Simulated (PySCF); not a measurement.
# C6H11N: runs on many settings

Aim: see how C6H11N (`CC1=NCCCC1`) answers to the choice of functional, basis, grid and SCF options, and what happens with inputs that are wrong on purpose.

Computed with PySCF 2.14.0, with density-fitted response routines of our own, on a single molecule in the gas phase. Atoms count from 0, in the outputs and in this text.

### Step 1. The starting structure

18 atoms, charge 0, multiplicity 1; geometry from: GFN2-xTB.

Bonds of the start (Å): C0–C1 1.50, C1–N2 1.26, N2–C3 1.44, C3–C4 1.53, C4–C5 1.53, C5–C6 1.53, C6–C1 1.51, C0–H7 1.09, C0–H8 1.09, C0–H9 1.09, C3–H10 1.10, C3–H11 1.09, C4–H12 1.09, C4–H13 1.09, C5–H14 1.09, C5–H15 1.09, C6–H16 1.09, C6–H17 1.09.

### Step 2. Excited states and response: BP86/MINI

Job settings and geometry (Å):

```
{"job": {"kind": "uv", "xc": "BP86", "basis": "MINI", "nstates": 1, "ntriplets": 0, "tda": false, "scf": {"guess": "sap"}, "grid": 3}, "charge": 0, "multiplicity": 1}
C      2.375780    -0.641325    -0.399502
C      0.915497    -0.395734    -0.175535
N      0.132807    -1.380978    -0.182060
C     -1.280562    -1.227829     0.025327
C     -1.806568     0.203649    -0.103214
C     -0.874520     1.144746     0.652770
C      0.517228     1.047786     0.033010
H      2.741618    -0.015111    -1.211841
H      2.936820    -0.387869     0.499260
H      2.542965    -1.686537    -0.640893
H     -1.494530    -1.623001     1.025529
H     -1.775765    -1.889093    -0.693261
H     -1.829207     0.489629    -1.157535
H     -2.823162     0.260785     0.288211
H     -0.830631     0.844917     1.702792
H     -1.241328     2.172609     0.610466
H      0.523472     1.543402    -0.943268
H      1.261325     1.546273     0.658088
```

Level: TDDFT BP86/MINI, vertical, gas phase, core orbitals frozen in the response.

Command:

```sh
OMP_NUM_THREADS=1 python probes_run.py task.json out
```

One launch serves the whole session: the jobs run in the order shown.

What it wrote:

```text
final grid: 206504 points
cycle   1  E = -285.6299517322  dE =  1.045e-01  |g| = 2.289e+00  |ddm| = 8.292e+00
cycle   2  E = -280.9721622777  dE =  4.658e+00  |g| = 3.833e+00  |ddm| = 1.244e+01
cycle   3  E = -287.1163378650  dE = -6.144e+00  |g| = 1.186e+00  |ddm| = 1.052e+01
cycle   4  E = -287.6411765052  dE = -5.248e-01  |g| = 1.266e-01  |ddm| = 2.038e+00
cycle   5  E = -287.6429326164  dE = -1.756e-03  |g| = 1.104e-01  |ddm| = 4.053e-01
cycle   6  E = -287.6469002306  dE = -3.968e-03  |g| = 1.177e-02  |ddm| = 1.998e-01
cycle   7  E = -287.6469430189  dE = -4.279e-05  |g| = 3.696e-03  |ddm| = 2.420e-02
cycle   8  E = -287.6469466695  dE = -3.651e-06  |g| = 1.452e-03  |ddm| = 6.424e-03
cycle   9  E = -287.6469473806  dE = -7.110e-07  |g| = 1.822e-04  |ddm| = 2.431e-03
cycle  10  E = -287.6469473857  dE = -5.123e-09  |g| = 5.129e-05  |ddm| = 3.780e-04
cycle  11  E = -287.6469473866  dE = -8.910e-10  |g| = 1.085e-05  |ddm| = 1.085e-04
converged SCF energy = -287.6469473866

Static polarisability (au): isotropic 47.821, principal 37.756 45.141 60.565

Singlet excitations
state   eV       nm        f      main configurations
  1   4.6767    265.1   0.00397   H->L 0.99
```

It took 12 s on 1 thread of Intel Xeon Platinum 8375C at 2.90GHz, shared host.

Frontier orbitals and where they lie:

| orbital | eV | atoms |
| --- | --- | --- |
| HOMO−3 | -10.40 | C5 21 %, C6 19 %, C4 18 % |
| HOMO−2 | -10.31 | C5 20 %, C4 20 %, H14 14 % |
| HOMO−1 | -8.60 | N2 38 %, C1 31 %, H10 6 % |
| HOMO | -6.36 | N2 78 %, C6 7 %, C4 5 % |
| LUMO | -2.25 | C1 44 %, N2 42 % |
| LUMO+1 | 3.12 | C3 18 %, H13 14 %, H15 12 % |
| LUMO+2 | 3.38 | H12 16 %, H14 14 %, C4 11 % |

With each of the 1 states as a Gaussian band of 0.4 eV half-width at 1/e, the curve within the window shown has maxima at 265 nm (ε 160) L/(mol cm). Beyond the last state computed it falls off for lack of states. The curve at chosen wavelengths:

```
 nm  ε (L/mol/cm)
249            92
251           105
253           118
255           130
258           145
260           153
262           158
264           160
266           160
268           158
271           150
273           143
275           134
277           124
279           114
281           103
284            87
286            77
288            67
290            58
292            50
294            42
297            33
299            27
301            23
303            19
```

Leading natural transition orbitals of singlet state 1: the hole lies on N2 66 %; C3, C6 about 6 % each; the particle on N2 40 %; C1 39 %.

Ground-state properties from the same run:

| property | computed |
| --- | --- |
| dipole moment (D) | 1.55 |
| polarisability (Å³) | 7.09 |
| HOMO–LUMO gap (eV) | 4.11 |
| −ε(HOMO) (eV) | 6.36 |

Orbitals, density, ELF and potential are computed afterwards from the orbital file.

Frontier orbitals at BP86/MINI, with the share of their density that lies nearest to each atom:

| orbital | energy (eV) | lies on |
| --- | --- | --- |
| HOMO | -6.36 | N2 71 % |
| LUMO | -2.25 | N2 41 %; C1 40 % |

ELF in a plane through or near 9 of the atoms.

Ten even steps from '0' (0.00) to '9' (1.00):
```
0000000000000000000000000000
0000000000000000000000000000
0000000000000000000000000000
0000000000000001344100000000
0000036610045202577510000000
0000599950288734687510000000
0001899980389575347300000000
0001699982273474425311110000
0001367547547755687578982000
0001354218461511463899995000
0001357765678633586799993000
0000245531375376367456861000
0000012101683286247310000000
0000000005998656799720000000
0000000017998423899972000000
0000000005875101699972000000
0000000000110000277400000000
0000000000000000000000000000
0000000000000000000000000000
0000000000000000000000000000
```
The map spans 10.9 Å across and 9.6 Å up, centred on the molecule. Atoms in the plane (x, y in Å): C0 (-2.5, 0.4), C1 (-1.0, 0.3), N2 (-0.3, 1.4), C3 (1.1, 1.4), C5 (1.1, -1.1), C6 (-0.4, -1.1), H9 (-2.8, 1.4), H13 (2.8, 0.1), H15 (1.6, -2.0).

On the surface of density 0.002 e/bohr³ the electrostatic potential runs from -1.72 V near N2 to 0.70 V near H16.

### Step 3. Shielding tensors: CAM-B3LYP/pcSseg-1

Settings changed since step 2:

```diff
@@ -1,2 +1,2 @@
-{"job": {"kind": "uv", "xc": "BP86", "basis": "MINI", "nstates": 1, "ntriplets": 0, "tda": false, "scf": {"guess": "sap"}, "grid": 3}, "charge": 0, "multiplicity": 1}
+{"job": {"kind": "nmr", "xc": "CAM-B3LYP", "basis": "pcSseg-1", "pop": false, "scf": {"level_shift": 2.0, "max_cycle": 98}}, "charge": 0, "multiplicity": 1}
 C      2.375780    -0.641325    -0.399502
```

Level: GIAO CAM-B3LYP/pcSseg-1 NMR shielding, non-relativistic, gas phase.

What it wrote:

```text
final grid: 137336 points
cycle   1  E = -289.4696046978  dE =  1.400e+00  |g| = 1.140e+00  |ddm| = 3.531e+00
cycle   2  E = -289.7251558138  dE = -2.556e-01  |g| = 4.457e-01  |ddm| = 5.049e-01
cycle   3  E = -289.7675160125  dE = -4.236e-02  |g| = 2.836e-01  |ddm| = 2.453e-01
cycle   4  E = -289.7866404304  dE = -1.912e-02  |g| = 1.897e-01  |ddm| = 1.803e-01
cycle   5  E = -289.7959792026  dE = -9.339e-03  |g| = 1.341e-01  |ddm| = 1.422e-01
cycle   6  E = -289.8007869403  dE = -4.808e-03  |g| = 9.857e-02  |ddm| = 1.081e-01
cycle   7  E = -289.8034595220  dE = -2.673e-03  |g| = 7.622e-02  |ddm| = 8.474e-02
cycle   8  E = -289.8050620499  dE = -1.603e-03  |g| = 5.995e-02  |ddm| = 6.441e-02
cycle   9  E = -289.8060321292  dE = -9.701e-04  |g| = 4.927e-02  |ddm| = 5.114e-02
cycle  10  E = -289.8066580375  dE = -6.259e-04  |g| = 4.054e-02  |ddm| = 3.936e-02
cycle  11  E = -289.8070618933  dE = -4.039e-04  |g| = 3.398e-02  |ddm| = 3.107e-02
cycle  12  E = -289.8073288516  dE = -2.670e-04  |g| = 2.837e-02  |ddm| = 2.409e-02
cycle  13  E = -289.8075008076  dE = -1.720e-04  |g| = 2.397e-02  |ddm| = 1.853e-02
cycle  14  E = -289.8076181596  dE = -1.174e-04  |g| = 2.020e-02  |ddm| = 1.484e-02
cycle  15  E = -289.8076967992  dE = -7.864e-05  |g| = 1.710e-02  |ddm| = 1.170e-02
cycle  16  E = -289.8077511770  dE = -5.438e-05  |g| = 1.436e-02  |ddm| = 9.385e-03
cycle  17  E = -289.8077876683  dE = -3.649e-05  |g| = 1.208e-02  |ddm| = 7.381e-03
cycle  18  E = -289.8078126106  dE = -2.494e-05  |g| = 1.014e-02  |ddm| = 5.847e-03
cycle  19  E = -289.8078297558  dE = -1.715e-05  |g| = 8.527e-03  |ddm| = 4.746e-03
cycle  20  E = -289.8078416644  dE = -1.191e-05  |g| = 7.143e-03  |ddm| = 3.854e-03
cycle  21  E = -289.8078498338  dE = -8.169e-06  |g| = 6.012e-03  |ddm| = 3.143e-03
cycle  22  E = -289.8078555194  dE = -5.686e-06  |g| = 5.056e-03  |ddm| = 2.583e-03
cycle  23  E = -289.8078594791  dE = -3.960e-06  |g| = 4.254e-03  |ddm| = 2.131e-03
cycle  24  E = -289.8078622520  dE = -2.773e-06  |g| = 3.571e-03  |ddm| = 1.766e-03
cycle  25  E = -289.8078642005  dE = -1.949e-06  |g| = 2.983e-03  |ddm| = 1.466e-03
cycle  26  E = -289.8078655514  dE = -1.351e-06  |g| = 2.488e-03  |ddm| = 1.204e-03
cycle  27  E = -289.8078664879  dE = -9.366e-07  |g| = 2.067e-03  |ddm| = 9.888e-04
cycle  28  E = -289.8078671359  dE = -6.480e-07  |g| = 1.717e-03  |ddm| = 8.159e-04
cycle  29  E = -289.8078675839  dE = -4.480e-07  |g| = 1.427e-03  |ddm| = 6.777e-04
cycle  30  E = -289.8078678935  dE = -3.096e-07  |g| = 1.190e-03  |ddm| = 5.666e-04
cycle  31  E = -289.8078681083  dE = -2.148e-07  |g| = 9.975e-04  |ddm| = 4.752e-04
cycle  32  E = -289.8078682586  dE = -1.502e-07  |g| = 8.360e-04  |ddm| = 3.979e-04
cycle  33  E = -289.8078683638  dE = -1.052e-07  |g| = 7.015e-04  |ddm| = 3.351e-04
cycle  34  E = -289.8078684376  dE = -7.386e-08  |g| = 5.874e-04  |ddm| = 2.805e-04
cycle  35  E = -289.8078684893  dE = -5.168e-08  |g| = 4.920e-04  |ddm| = 2.352e-04
cycle  36  E = -289.8078685254  dE = -3.609e-08  |g| = 4.107e-04  |ddm| = 1.950e-04
cycle  37  E = -289.8078685505  dE = -2.513e-08  |g| = 3.421e-04  |ddm| = 1.620e-04
cycle  38  E = -289.8078685680  dE = -1.747e-08  |g| = 2.844e-04  |ddm| = 1.345e-04
cycle  39  E = -289.8078685801  dE = -1.212e-08  |g| = 2.365e-04  |ddm| = 1.125e-04
cycle  40  E = -289.8078685885  dE = -8.406e-09  |g| = 1.970e-04  |ddm| = 9.394e-05
cycle  41  E = -289.8078685944  dE = -5.844e-09  |g| = 1.643e-04  |ddm| = 7.881e-05
cycle  42  E = -289.8078685984  dE = -4.072e-09  |g| = 1.373e-04  |ddm| = 6.637e-05
cycle  43  E = -289.8078686013  dE = -2.852e-09  |g| = 1.147e-04  |ddm| = 5.569e-05
cycle  44  E = -289.8078686033  dE = -1.985e-09  |g| = 9.595e-05  |ddm| = 4.674e-05
cycle  45  E = -289.8078686047  dE = -1.389e-09  |g| = 8.021e-05  |ddm| = 3.919e-05
cycle  46  E = -289.8078686056  dE = -9.726e-10  |g| = 6.698e-05  |ddm| = 3.277e-05
cycle  47  E = -289.8078686063  dE = -6.767e-10  |g| = 5.587e-05  |ddm| = 2.739e-05
cycle  48  E = -289.8078686068  dE = -4.727e-10  |g| = 4.656e-05  |ddm| = 2.288e-05
cycle  49  E = -289.8078686071  dE = -3.287e-10  |g| = 3.879e-05  |ddm| = 1.911e-05
cycle  50  E = -289.8078686073  dE = -2.300e-10  |g| = 3.231e-05  |ddm| = 1.597e-05
cycle  51  E = -289.8078686075  dE = -1.578e-10  |g| = 2.693e-05  |ddm| = 1.336e-05
level shift removed, Fock matrix diagonalised once more
converged SCF energy = -289.8078686075

GIAO shielding tensors (ppm)
atom      isotropic    diamagn.    paramagn.     s11        s22        s33       span
  0 C      153.678     247.228     -93.550    127.977    144.317    188.739     60.762
  1 C       12.895     255.500    -242.605    -95.129      1.840    131.976    227.105
  2 N      -97.336     331.300    -428.636   -427.299   -121.009    256.300    683.599
  3 C      131.756     244.969    -113.213    117.808    126.004    151.457     33.649
  4 C      158.809     249.083     -90.274    150.722    159.021    166.683     15.961
  5 C      161.171     246.692     -85.521    154.842    163.800    164.870     10.028
  6 C      152.421     250.885     -98.463    135.695    155.674    165.895     30.200
  7 H       29.901      29.150       0.751     26.668     29.042     33.993      7.325
  8 H       29.878      29.092       0.786     26.808     28.580     34.246      7.438
  9 H       29.719      28.846       0.873     26.043     28.147     34.967      8.924
 10 H       28.145      30.139      -1.994     24.729     26.970     32.736      8.007
 11 H       27.620      29.456      -1.836     23.491     26.607     32.761      9.270
 12 H       30.412      31.761      -1.349     26.763     28.562     35.910      9.147
 13 H       30.285      29.813       0.472     26.317     28.020     36.519     10.203
 14 H       30.393      31.543      -1.150     26.531     28.750     35.898      9.367
 15 H       30.018      30.116      -0.098     25.203     28.214     36.637     11.434
 16 H       29.933      31.939      -2.007     26.302     28.958     34.538      8.236
 17 H       29.838      31.917      -2.079     25.364     29.591     34.560      9.196
```

Run time: 81 s. Hardware: 1 thread of Intel Xeon Platinum 8375C at 2.90GHz, shared host.

Despite a large level shift, the SCF converged in 51 cycles.

Shifts follow as δ = σ(reference) − σ, with reference shieldings (ppm) from runs at the same level and on the same kind of geometry: 1H TMS 31.78, 13C TMS 185.1, 15N NH3 269.4. The references are single molecules in the gas phase, so shifts against H2O, NH3, PH3, H3PO4 or CFCl3 are not on the usual liquid scales and can be off by tens of ppm. Atoms listed in one row are averaged.

| atoms | environment | σ (ppm) | δ (ppm) |
| --- | --- | --- | --- |
| C1 | C=N carbon | 12.9 | 172.2 |
| C3 | sp3 CH2 bonded to N | 131.8 | 53.3 |
| C6 | sp3 CH2 in a ring | 152.4 | 32.7 |
| C0 | methyl carbon | 153.7 | 31.4 |
| C4 | sp3 CH2 in a ring | 158.8 | 26.3 |
| C5 | sp3 CH2 in a ring | 161.2 | 23.9 |
| H10, H11 | hydrogen on an sp3 CH2 bonded to N | 27.88 | 3.90 |
| H7, H8, H9 | hydrogen on a methyl carbon | 29.83 | 1.95 |
| H16, H17 | hydrogen on an sp3 CH2 in a ring | 29.89 | 1.89 |
| H14, H15 | hydrogen on an sp3 CH2 in a ring | 30.21 | 1.57 |
| H12, H13 | hydrogen on an sp3 CH2 in a ring | 30.35 | 1.43 |
| N2 | imine nitrogen | -97.3 | 366.7 |

Ring of atoms C1, N2, C3, C4, C5, C6: NICS(0) 0.7, NICS(1) -1.9, NICS(1)zz 2.1 ppm (means of both faces).

### Step 4. Shielding tensors: X3LYP/SBKJC-VDZ

Settings changed since step 3:

```diff
@@ -1,2 +1,2 @@
-{"job": {"kind": "nmr", "xc": "CAM-B3LYP", "basis": "pcSseg-1", "pop": false, "scf": {"level_shift": 2.0, "max_cycle": 98}}, "charge": 0, "multiplicity": 1}
+{"job": {"kind": "nmr", "xc": "X3LYP", "basis": "SBKJC-VDZ", "pop": true, "scf": {"max_cycle": 50}}, "charge": 1, "multiplicity": 1}
 C      2.375780    -0.641325    -0.399502
```

Level: X3LYP/SBKJC-VDZ.

What it wrote:

```text
RuntimeError: Electron number 39 and spin 0 are not consistent
Note mol.spin = 2S = Nalpha - Nbeta, not 2S+1
```

Wall time 0.02 s (1 thread of Intel Xeon Platinum 8375C at 2.90GHz, shared host).

Diagnosis: Charge and multiplicity don't fit the number of electrons: an even count needs an odd multiplicity, and the reverse. Cure: mend the charge or the multiplicity.

[end of part 1 of 2]
